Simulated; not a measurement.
# LaRuSe3: a trial structure relaxed, part 2 of 2

Where does this trial cell of LaRuSe3 go when cell and atoms are let free?

DFT PBE, scalar-relativistic, plane waves, PAW. Earlier steps stand in the parts before.

## (4) Full relaxation

The end of the coarse run is made exact in the group found at a tolerance of 0.06 Å and reduced to its primitive cell.

input.yaml reads:

```yaml
crystal:
  lattice:
    - [4.9365046077, 0.0, 0.0]
    - [0.0, 4.9365046077, 0.0]
    - [0.0, 0.0, 4.9365046077]
  atoms:
    - { symbol: La, position: [0.5, 0.5, 0.5] }
    - { symbol: Ru, position: [0.0, 0.0, 0.0], spin: 1.44 }
    - { symbol: Se, position: [0.5, 0.0, 0.0] }
    - { symbol: Se, position: [0.0, 0.5, 0.0] }
    - { symbol: Se, position: [0.0, 0.0, 0.5] }
basis:
  ecutwfc: 420
kpoints:
  mp_grid: { grid: [8, 8, 8] }
hamiltonian:
  xc: pbe
scf:
  occupations: { method: gaussian, width: 0.1 }
output:
  forces: true
  stress: true
  eigenvalues: true
  populations: true
  write_density: true
  write_potential: true
  elf: true
  volumetric_format: npy
magnetization:
  spin_polarized: true
relax:
  adjacent_minimum: "off"
  f_tol: 0.01
  max_steps: 80
  cell: { stress_tol: 0.05 }
```

Launch:

```bash
$ dft run input.yaml --threads 1 --pin off --max-ram 2048MiB --backend cpu --events-out ev --progress --plain --runs-dir out
```

The log of the run:

```text
Warning: RAYON_NUM_THREADS=1 ignored (pool sized by the plan → 1); use --threads N
La: projections on atomic orbitals take those of the free atom [Kr 4d10] 4f0 5s2 5p6 5d1 6s2, of charge +0.00 (hamiltonian.pseudopotentials.projection_atoms); the dataset's partial waves leave at most 1.9e-5 of an orbital's norm unspanned inside its sphere
Engine: dft, aarch64-unknown-linux-gnu
Pseudopotentials: kind: paw
Pseudopotential: La, paw, valence charge 11, recommended cutoff 420 eV (normal), La.paw
Pseudopotential: Ru, paw, valence charge 16, recommended cutoff 420 eV (normal), Ru.paw
Pseudopotential: Se, paw, valence charge 16, recommended cutoff 420 eV (normal), Se.paw
Functional definition: PBE
  parameter kappa = 0.804
  parameter beta = 0.06672455060314922
  exchange = pbe_x(kappa = kappa, mu = beta*pi^2/3)
  correlation = pbe_c(beta = beta)
Crystal: 5 atoms, lattice volume = 120.298 Å³
Basis set: ecut = 420 eV, 2373 PW (Γ), exchange–correlation on 72×72×72 points (8 copies of the dense FFT grid, shifted against one another)
Bands: 46, of which v1, the nominal top of the filled ones, is band 38 counted from 1 (37 counted from 0)
Symmetry: 48 space group operations
Space group: Pm-3m (ITA 221), of the structure as read, at distance tolerance 4.9e-5 Å
Magnetic group: BNS 221.92 (UNI 1594), of the structure as read, at distance tolerance 4.9e-5 Å
k-points: 35 of 512
Non-local potential: La, projectors of the file, l = 0: 3, l = 1: 2, l = 2: 2, l = 3: 3
Non-local potential: Ru, projectors of the file, l = 0: 3, l = 1: 2, l = 2: 2, l = 3: 1
Non-local potential: Se, projectors of the file, l = 0: 2, l = 1: 2, l = 2: 3, l = 3: 1
PAW form: soft (Blöchl's): semilocal exchange-correlation on the pseudo side does not see the compensation charge
PAW one-centre angular grid: La, 590 points (default); XC on 64 Gauss nodes
PAW one-centre angular grid: Ru, 590 points (default); XC on 64 Gauss nodes
PAW one-centre angular grid: Se, 590 points (default); XC on 64 Gauss nodes
Initial density: superposition of atomic densities (chi_scale 0.1, normalization cell, long waves kept (reshape's long-wave potential 0.00 eV rms))
Starting moments: Σ|m| = 1.44 μB on 1 of 5 sites
Initial wavefunctions: pseudopotential atomic-orbital guess
Functional: x = pbe(κ = 0.804, μ = 0.2195149727645171), c = pbe(β = 0.06672455060314922)
SCF iter   1: F=—  HF=-28539.024941 eV  |F-HF|=—  |Δ(HF+E_count)|=         —  Δρ=1.11e-1 (↑1.11e-1 ↓1.06e-1)  dr2=1.20e2  dr2_m=6.96e-2  M=1.555 μB ∫|m|=1.631 μB  β_m=0.30  ethr=3.10e-3  ⟨swp⟩=4.3  Hψ=9433  notcnv=0
Mixer restart at iter 1: flushing history
preconditioner: auto → Kerker (q_TF=auto, 2.522 Å⁻¹)  [metal: Δε(μ)=0.005 eV  Ē_g=7.357 eV  σ=0.100 eV  W_gap=0.03  n_scr=26 (ndim 8)  ℏωp=20.0 eV  f_vac=0.000  D(μ)=30.94/eV (n_scr^D=618)]
spin=Collinear: Kerker preconditioning applied to the charge; magnetization (m = ρ↑ − ρ↓) channel mixes plain (no charge-response kernel on spin).
SCF iter   2: F=—  HF=-28540.420546 eV  |F-HF|=—  |Δ(HF+E_count)|=    1.40e0  Δρ=2.96e-2 (↑2.96e-2 ↓2.88e-2)  dr2=3.56e0  dr2_m=3.35e-2  M=1.682 μB ∫|m|=1.709 μB  β_m=0.28  ethr=3.10e-3  ⟨swp⟩=7.1  Hψ=8653  notcnv=0  defer=30
SCF iter   3: F=—  HF=-28539.769280 eV  |F-HF|=—  |Δ(HF+E_count)|=   6.51e-1  Δρ=2.25e-2 (↑2.25e-2 ↓2.13e-2)  dr2=1.86e0  dr2_m=2.02e-2  M=1.686 μB ∫|m|=1.722 μB  β_m=0.64  ethr=3.10e-3  ⟨swp⟩=3.4  Hψ=4452  notcnv=0  defer=170
SCF iter   4: F=—  HF=-28539.294437 eV  |F-HF|=—  |Δ(HF+E_count)|=   4.75e-1  Δρ=5.06e-3 (↑4.71e-3 ↓5.06e-3)  dr2=1.15e-1  dr2_m=1.03e-3  M=1.687 μB ∫|m|=1.749 μB  β_m=0.82  ethr=2.49e-3  ⟨swp⟩=5.5  Hψ=9653  notcnv=0  defer=83
SCF iter   5: F=—  HF=-28539.387388 eV  |F-HF|=—  |Δ(HF+E_count)|=         —  Δρ=2.45e-3 (↑1.95e-3 ↓2.45e-3)  dr2=2.72e-2  dr2_m=8.46e-4  M=1.685 μB ∫|m|=1.746 μB  β_m=0.82  ethr=1.54e-4  ⟨swp⟩=3.5  Hψ=6418  notcnv=0  defer=76
Mixer restart at iter 5: flushing history
SCF iter   6: F=—  HF=-28539.381893 eV  |F-HF|=—  |Δ(HF+E_count)|=   5.49e-3  Δρ=8.22e-4 (↑8.22e-4 ↓5.96e-4)  dr2=1.28e-3  dr2_m=1.77e-4  M=1.684 μB ∫|m|=1.744 μB  β_m=0.75  ethr=3.63e-5  ⟨swp⟩=2.7  Hψ=6672  notcnv=0  defer=73
SCF iter   7: F=—  HF=-28539.381139 eV  |F-HF|=—  |Δ(HF+E_count)|=         —  Δρ=3.66e-4 (↑2.89e-4 ↓3.66e-4)  dr2=4.41e-4  dr2_m=4.40e-5  M=1.684 μB ∫|m|=1.744 μB  β_m=0.75  ethr=1.70e-6  ⟨swp⟩=2.1  Hψ=6452  notcnv=0  defer=66
Mixer restart at iter 7: flushing history
SCF iter   8: F=—  HF=-28539.381015 eV  |F-HF|=—  |Δ(HF+E_count)|=   1.23e-4  Δρ=1.60e-4 (↑1.60e-4 ↓1.14e-4)  dr2=6.45e-5  dr2_m=2.95e-6  M=1.684 μB ∫|m|=1.744 μB  β_m=0.81  ethr=5.88e-7  ⟨swp⟩=2.4  Hψ=5619  notcnv=0  defer=66
SCF iter   9: F=—  HF=-28539.380982 eV  |F-HF|=—  |Δ(HF+E_count)|=   3.37e-5  Δρ=5.95e-5 (↑5.11e-5 ↓5.95e-5)  dr2=9.48e-6  dr2_m=4.69e-7  M=1.684 μB ∫|m|=1.744 μB  β_m=0.84  ethr=8.60e-8  ⟨swp⟩=2.1  Hψ=5989  notcnv=0  defer=66
SCF iter  10: F=—  HF=-28539.380999 eV  |F-HF|=—  |Δ(HF+E_count)|=   1.71e-5  Δρ=3.87e-5 (↑2.48e-5 ↓3.87e-5)  dr2=3.44e-6  dr2_m=6.80e-7  M=1.684 μB ∫|m|=1.744 μB  β_m=0.92  ethr=1.26e-8  ⟨swp⟩=2.0  Hψ=5888  notcnv=0  defer=66
SCF iter  11: F=—  HF=-28539.380999 eV  |F-HF|=—  |Δ(HF+E_count)|=   8.63e-8  Δρ=1.97e-5 (↑6.99e-6 ↓1.97e-5)  dr2=1.26e-6  dr2_m=6.76e-8  M=1.684 μB ∫|m|=1.744 μB  β_m=0.93  ethr=4.59e-9  ⟨swp⟩=3.0  Hψ=6035  notcnv=0  defer=66
SCF iter  12: F=—  HF=-28539.380999 eV  |F-HF|=—  |Δ(HF+E_count)|=   3.12e-7  Δρ=3.10e-6 (↑2.16e-6 ↓3.10e-6)  dr2=4.69e-8  dr2_m=7.65e-10  M=1.684 μB ∫|m|=1.744 μB  β_m=0.92  ethr=1.68e-9  ⟨swp⟩=2.0  Hψ=4243  notcnv=0  defer=66
iter 13 did not close the SCF: its close was put off until two iterations running show no level that it waits for move by more than its bar (scf_convergence_deferred on its scf_iter line)
SCF iter  13: F=-28539.380999 eV  HF=-28539.380999 eV  |F-HF|=1.33e-8  |Δ(HF+E_count)|=   1.03e-8  Δρ=1.92e-6 (↑9.78e-7 ↓1.92e-6)  dr2=1.77e-8  dr2_m=3.87e-10  M=1.684 μB ∫|m|=1.744 μB  β_m=0.96  ethr=6.26e-11  ⟨swp⟩=10.3  Hψ=21239  notcnv=0
iter 14 did not close the SCF: its close was put off until two iterations running show no level that it waits for move by more than its bar (scf_convergence_deferred on its scf_iter line)
SCF iter  14: F=-28539.380999 eV  HF=-28539.380999 eV  |F-HF|=2.15e-10  |Δ(HF+E_count)|=  4.80e-10  Δρ=3.12e-7 (↑1.65e-7 ↓3.12e-7)  dr2=4.00e-10  dr2_m=1.15e-11  M=1.684 μB ∫|m|=1.744 μB  β_m=0.98  ethr=2.36e-11  ⟨swp⟩=5.1  Hψ=17216  notcnv=0
SCF iter  15: F=-28539.380999 eV  HF=-28539.380999 eV  |F-HF|=7.28e-12  |Δ(HF+E_count)|=  3.27e-11  Δρ=4.82e-8 (↑4.11e-8 ↓4.82e-8)  dr2=1.46e-11  dr2_m=1.47e-13  M=1.684 μB ∫|m|=1.744 μB  ethr=1.00e-12  ⟨swp⟩=4.1  Hψ=14802  notcnv=0
SCF 1 converged in 15 iterations: F = -28539.380999 eV  dr2 = 1.46e-11
relax step   1: F+E_penalty+E_count = -28539.38099920 eV  Δ(F+E_penalty+E_count) = +0.000e0 eV  max|allowed force component| = 7.636e-29 eV/Å  Δτ_max = 0.0000 Å  P = -0.592 GPa  Ω = 120.298 Å³  (15 SCF iters, accepted)
[... 18 lines left out ...]
relax step   2: F+E_penalty+E_count = -28539.38262179 eV  Δ(F+E_penalty+E_count) = -1.623e-3 eV  max|allowed force component| = 6.511e-30 eV/Å  Δτ_max = 0.0000 Å  P = +0.176 GPa  Ω = 119.153 Å³  energy of the carried Pulay correction = +1.096e-4 eV  (9 SCF iters, dr2 threshold 5.00e-7 eV, accepted)
[... 13 lines left out ...]
relax step   3: F+E_penalty+E_count = -28539.38273736 eV  Δ(F+E_penalty+E_count) = -1.156e-4 eV  max|allowed force component| = 3.188e-30 eV/Å  Δτ_max = 0.0000 Å  P = -0.002 GPa  Ω = 119.413 Å³  energy of the carried Pulay correction = +8.464e-5 eV  (8 SCF iters, dr2 threshold 7.73e-8 eV, accepted)
[... 14 lines left out ...]
relax step   4: F+E_penalty+E_count = -28539.38265472 eV  Δ(F+E_penalty+E_count) = +8.264e-5 eV  max|allowed force component| = 2.196e-30 eV/Å  Δτ_max = 0.0000 Å  P = -0.002 GPa  Ω = 119.413 Å³  stress off target by 1.72e-3 GPa  SCF on the basis re-selected at this cell (its energy is not comparable with the rows above)  (8 SCF iters)
basis re-selected at this cell: Δ(F+E_penalty+E_count) = +8.264e-5 eV, ΔP = +0.001 GPa vs the last step (what re-selecting the basis moved, of the pressure what is left beyond the Pulay correction that the steps carried, after the strain that the cell walked since its last selection, with what the two solves' SCF thresholds leave and, on support functions, any second-order correction that the steps lacked; it is no measure of the basis error at this ecutwfc). This SCF's stress stands 1.72e-3 GPa from its target on what of the cell is left free (relax.cell.stress_tol is 5.00e-2 GPa) and its largest allowed force component is 2.20e-30 eV/Å (relax.f_tol is 1.00e-2 eV/Å): within both
SCF converged after 8 iterations
Magnetization: 1.6838 μB (38.3419 up, 36.6581 down)
Absolute magnetization: 1.7338 μB (∫|ρ↑−ρ↓|, with the PAW one-centre terms)
Spin contamination: 0.0138 ħ² per cell (⟨S²⟩ above its minimum at these occupations)
Per-site moments (μB) at R_I (Å): [(0.05613024046928578, 1.4363481260514437), (1.0649518736271473, 1.015651500075566), (0.06708298484533218, 1.015651500075566), (0.06708298484533186, 1.015651500075566), (0.06708298484533243, 1.015651500075566)]
Free energy (F): -28539.382655 eV
Harris-Foulkes:  -28539.382655 eV  (|F-HF|=0.00e0)
Internal energy: -28539.361037 eV  (E = F + TS)
E sigma→0 (E₀):  -28539.371846 eV
Entropy (-TS):   -0.021618 eV (-4.324 meV/atom)
Fermi energy:    11.502333 eV
--- Per-component energies (eV) ---
  E_band       = -1274.316404
  E_kinetic    = 1061.139500
  E_local      = -10153.748946  (includes V_loc(G=0)·N_el)
  E_nonlocal   = -1341.484310
  E_hartree    = 4736.587536
  E_xc         = -641.192406
  E_vxc        = -679.716504  (∫ρ·V_xc dr)
  E_paw        = -14615.047533  (= ΣΔE_a)
  E_vpaw       = 366.320772  (= ΣTr[D̂ρ^β])
  E_aug_tail   = -0.001947  (compensation charges beyond the density's cutoff)
  E_ewald      = -7585.612931
  E_smearing   = -0.021618  (= −TS)
  E_closure    = -0.000000  (closes the sum)
  Σ components = -28539.382655   (vs F -28539.382655, Δ=0.00e0)
--- Forces (eV/Å), atoms counted from 1 ---
  atom   1  La     0.00000000     0.00000000     0.00000000
  atom   2  Ru     0.00000000    -0.00000000     0.00000000
  atom   3  Se    -0.00000000    -0.00000000     0.00000000
  atom   4  Se     0.00000000    -0.00000000    -0.00000000
  atom   5  Se    -0.00000000    -0.00000000    -0.00000000
  max |Σ_I F_I| component: 1.31e-30 eV/Å
--- Stress (GPa, compression-positive) ---
       -0.001717       0.000000      -0.000000
        0.000000      -0.001717       0.000000
       -0.000000       0.000000      -0.001717
  P = ⅓ Tr σ = -0.0017 GPa (-0.017 kbar)
--- Band table (eV; the first three rows and the last of 70) ---
  k-point 0 ↑: bands = ["-61.5015", "-36.0489", "-36.0489", "-36.0489", "-36.0148", "-36.0148", "-36.0148", "-36.0115", "-36.0115", "-36.0115", "-35.9515", "-35.9515", "-35.9515", "-35.9501", "-35.9501", "-35.9486", "-31.5899", "-31.5899", "-31.5899", "-21.9499", "-5.5546", "-5.5546", "-5.5546", "-2.6192", "-1.0916", "-1.0916", "7.1725", "7.1725", "7.1725", "8.9523", "8.9523", "8.9523", "9.7382", "9.7382", "9.7382", "10.3309", "10.3309", "11.0562", "11.0562", "11.0562", "12.5001", "12.5001", "12.8303", "12.9196", "12.9196", "12.9196"]
[... 3 lines left out ...]
--- Relaxed structure (3 steps of the walk, 3 accepted, 1 SCFs on fresh bases) ---
  F+E_penalty+E_count = -28539.38265472 eV   max|allowed force component| = 2.196e-30 eV/Å   (the final SCF, on the basis selected at the relaxed cell)
  cell:  # Å, volume = 119.4132 Å³
    - [4.924370909457289, 7.583349156024741e-34, 6.419766481290787e-35]
    - [5.657419211637505e-34, 4.924370909457289, -2.5679065925163148e-34]
    - [6.419766481290787e-35, -2.5679065925163148e-34, 4.924370909457289]
  atoms:
    - { symbol: La, position: [0.5, 0.5, 0.5] }
    - { symbol: Ru, position: [-1.770262122115047e-34, 1.0078627325169149e-35, -2.3245866250001296e-35] }
    - { symbol: Se, position: [0.5, -1.232193469754922e-34, -3.738845620623954e-36] }
    - { symbol: Se, position: [2.0010951995623e-34, 0.5, 9.265834798951577e-36] }
    - { symbol: Se, position: [3.4299844606606873e-35, -9.428393304197473e-36, 0.5] }
--- Löwdin populations: 5 sites ---
  site symbol       q [e]    m [muB]
     0     La     10.2797     0.0988
     1     Ru     15.7471     1.1717
     2     Se     16.2628     0.1355
     3     Se     16.2628     0.1355
     4     Se     16.2628     0.1355
  spilling = 0.002464 (of n_electrons = 75.000000)
```

Run time: 2.1 min. Hardware: 1 thread of Arm Neoverse V2, shared host; peak memory 0.63 GiB.

Relaxation path:

```csv
step,E - E(step 1) (eV/cell),largest force component (eV/Å),pressure (GPa),volume (Å³)
1,0.0000,0.0000,-0.59,120.30
2,-0.0016,0.0000,0.18,119.15
3,-0.0017,0.0000,0.00,119.41
4,-0.0017,0.0000,0.00,119.41
```

Step 1 is the start. Step 4 repeats the geometry before it on a plane-wave basis chosen anew for that cell, so its energy need not be comparable with the rows above.

|  | before | after | change |
| --- | --- | --- | --- |
| a (Å) | 4.937 | 4.924 | -0.2 % |
| b (Å) | 4.937 | 4.924 | -0.2 % |
| c (Å) | 4.937 | 4.924 | -0.2 % |
| volume (Å³/atom) | 24.06 | 23.88 | -0.7 % |
| shortest distance (Å) | 2.468 | 2.462 | -0.2 % |
| space group (0.01 Å) | Pm-3m | Pm-3m | same |

Forces and stress were held to the start's 48 operations: a distortion of lower symmetry was not tested.

Site by site:

```tsv
atom	moment in the atom's sphere (μB)	Löwdin electrons
La1	0.06	10.28
Ru2	1.06	15.75
Se3	0.07	16.26
Se4	0.07	16.26
Se5	0.07	16.26
```

The Löwdin counts miss 0.18 of the 75 electrons, which the atomic orbitals do not span, so they are no charges.

Density in a lattice plane of the grid's cell (edges 4.92 and 4.92 Å, at 0.000 of the third edge), which holds Ru and Se.

Ten even steps from '0' (0.03 e/Å³) to '9' (41.41 e/Å³):
```
221000000014541000000012
110000000001110000000001
000000000000000000000000
000000000000000000000000
000000000000000000000000
000000000000000000000000
000000000000000000000000
110000000000000000000001
641000000000000000000014
962000000000000000000026
641000000000000000000014
110000000000000000000001
000000000000000000000000
000000000000000000000000
000000000000000000000000
000000000000000000000000
000000000000000000000000
110000000001110000000001
221000000014541000000012
221000000027972000000012
```
Columns run along the first of these edges and rows up along the second, over one cell in 24 and 20 even steps from the bottom left corner. Atoms in the plane (fractional): Ru at (1.00, 1.00), Se at (0.50, 1.00), Se at (0.00, 0.50).

ELF in the same plane.

Ten even steps from ' ' (0.06) to '@' (0.80):
```
==**##**--::==##@@%%**--::--**%%@@##==::--**##**
######**--::--**%%@@%%######%%@@%%**--::--**####
++++==--::..--++##@@@@@@@@@@@@@@##++--..::--==++
....::......::--**%%@@@@@@@@@@%%**--::......::..
====----::......--++##%%%%%%##++--......::----==
%%####**++--......::==++**++==::......--++**####
@@@@@@%%%%**==..    ..::::::..    ..==**%%%%@@@@
**##%%@@@@%%**==..              ..==**%%@@@@%%##
::--**@@@@@@%%**--..          ..--**%%@@@@@@**--
  ..++%%@@@@%%**--..          ..--**%%@@@@%%++..
::--**@@@@@@%%**--..          ..--**%%@@@@@@**--
**##%%@@@@%%**==..              ..==**%%@@@@%%##
@@@@@@%%%%**==..    ..::::::..    ..==**%%%%@@@@
%%####**++--......::==++**++==::......--++**####
====----::......--++##%%%%%%##++--......::----==
....::......::--**%%@@@@@@@@@@%%**--::......::..
++++==--::..--++##@@@@@@@@@@@@@@##++--..::--==++
######**--::--**%%@@%%######%%@@%%**--::--**####
==**##**--::==##@@%%**--::--**%%@@##==::--**##**
..--##**--::==##@@%%==..  ..==%%@@##==::--**##--
```
Columns run along the first of these edges and rows up along the second, over one cell in 24 and 20 even steps from the bottom left corner. Atoms in the plane (fractional): Ru at (1.00, 1.00), Se at (0.50, 1.00), Se at (0.00, 0.50).

Both are smooth fields of the valence electrons: close to the nuclei they are not physical.

Spin density (up less down) in a lattice plane of the grid's cell (edges 4.92 and 4.92 Å, at 0.000 of the third edge), which holds Ru and Se.

Ten even steps from ' ' (-0.03 e/Å³) to '@' (0.71 e/Å³):
```
####++--..                              ..--++##
--====--..                              ..--====
..::::....                              ....::::
  ....                                      ....
                                                
                                                
                                                
                                                
                                                
                                                
                                                
                                                
                                                
                                                
                                                
  ....                                      ....
..::::....                              ....::::
--====--..                              ..--====
####++--..                              ..--++##
@@%%==::..                              ..::==%%
```
Columns run along the first of these edges and rows up along the second, over one cell in 24 and 20 even steps from the bottom left corner. Atoms in the plane (fractional): Ru at (1.00, 1.00), Se at (0.50, 1.00), Se at (0.00, 0.50).

Maxima of ELF outside the ion cores: 0.82 beside Se, off the lines to its neighbours, 0.8 Å from Se.

## (5) Summary of results

The summary covers parts 1 to 2. Changes of volume or cell count from the first structure of part 1.

```
                              quantity                                                                      value
symmetry at the end (tolerance 0.05 Å)                                                space group Pm-3m (No. 221)
                     conventional cell  a = 4.924 Å, b = 4.924 Å, c = 4.924 Å, α = 90.00°, β = 90.00°, γ = 90.00°
                                volume                                                              23.88 Å³/atom
              energy over the elements                                                              -0.67 eV/atom
                       gap on the mesh                                                               none (metal)
                          total moment                                                               1.68 μB/cell
```

What this shows: The space group Pm-3m (No. 221) is kept, and the volume per atom grows by 4.6 % from the first guess. It lies below the elements, which doesn't yet make it stable: competing phases were not computed in this session. No finished test with a distortion of lower symmetry is shown, so the end may be a saddle point. Spin-orbit coupling is left out for La. Other magnetic orders were not searched.
